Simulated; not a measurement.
# Ge6Mo2W: what a guessed cell relaxes into, part 3 of 4

The task: take a trial cell of Ge6Mo2W to zero force and stress.

DFT PBE, scalar-relativistic, plane waves, PAW. Earlier steps stand in the parts before.

**4. Spin check on a coarse mesh**

Input file input.yaml:

```yaml
crystal:
  lattice:
    - [-1.6691814971, 1.6691814971, 12.4350911407]
    - [1.6691814971, -1.6691814971, 12.4350911407]
    - [1.6691814971, 1.6691814971, -12.4350911407]
  atoms:
    - { symbol: Ge, position: [0.0542262347, 0.0542262347, 0.0] }
    - { symbol: Ge, position: [0.7206625818, 0.7206625818, 0.0] }
    - { symbol: Ge, position: [0.3870587498, 0.3870587498, 0.0] }
    - { symbol: Ge, position: [0.9457737653, 0.9457737653, 0.0] }
    - { symbol: Ge, position: [0.6129412502, 0.6129412502, 0.0] }
    - { symbol: Ge, position: [0.2793374182, 0.2793374182, 0.0] }
    - { symbol: Mo, position: [0.8334274613, 0.8334274613, 0.0], spin: 1.0 }
    - { symbol: Mo, position: [0.1665725387, 0.1665725387, 0.0], spin: 1.0 }
    - { symbol: W, position: [0.5, 0.5, 0.0] }
basis:
  ecutwfc: 420
kpoints:
  mp_grid: { grid: [8, 8, 8] }
hamiltonian:
  xc: pbe
scf:
  occupations: { method: gaussian, width: 0.1 }
  lower_state_search: "off"
output:
  forces: true
  stress: true
  eigenvalues: true
  populations: true
magnetization:
  spin_polarized: true
```

Command:

```
$ dft run input.yaml --threads 4 --pin off --max-ram 8192MiB --backend cpu --events-out ev --progress --plain --runs-dir out
```

Log (excerpt; [...] marks lines left out):

```text
[...]
SCF converged after 15 iterations
Magnetization: -0.0000 μB (63.0000 up, 63.0000 down)
Absolute magnetization: 0.0000 μB (∫|ρ↑−ρ↓|, with the PAW one-centre terms)
Spin contamination: 0.0000 ħ² per cell (⟨S²⟩ above its minimum at these occupations)
[...]
Free energy (F): -46067.397990 eV
[...]
E sigma→0 (E₀):  -46067.391206 eV
Entropy (-TS):   -0.013568 eV (-1.508 meV/atom)
Fermi energy:    16.804675 eV
[...]
--- Band table (eV; the first three rows and the last of 118) ---
[...]
--- Löwdin populations: 9 sites ---
  site symbol       q [e]    m [muB]
     0     Ge     14.0430     0.0000
     1     Ge     13.9733     0.0000
     2     Ge     13.9870     0.0000
     3     Ge     14.0430     0.0000
     4     Ge     13.9870     0.0000
     5     Ge     13.9733     0.0000
     6     Mo     13.9446    -0.0000
     7     Mo     13.9446    -0.0000
     8      W     13.7402    -0.0000
  spilling = 0.002889 (of n_electrons = 126.000000)
```

Wall time 55 s (4 threads of Intel Xeon at 2.70GHz, shared host); peak memory 1.2 GiB.

By site:

```csv
atom,Löwdin electrons
Ge1,14.04
Ge2,13.97
Ge3,13.99
Ge4,14.04
Ge5,13.99
Ge6,13.97
Mo7,13.94
Mo8,13.94
W9,13.74
```

The Löwdin counts miss 0.36 of the 126 electrons, which the atomic orbitals do not span, so they are no charges.

The same cell is solved with trial moments on Mo. The largest site moment that stays is 0.00 μB and the cell's total 0.00 μB. The workflow keeps spin only above 0.25 μB on a site, so the next run goes without spin.

(Part 3 of 4 ends here.)
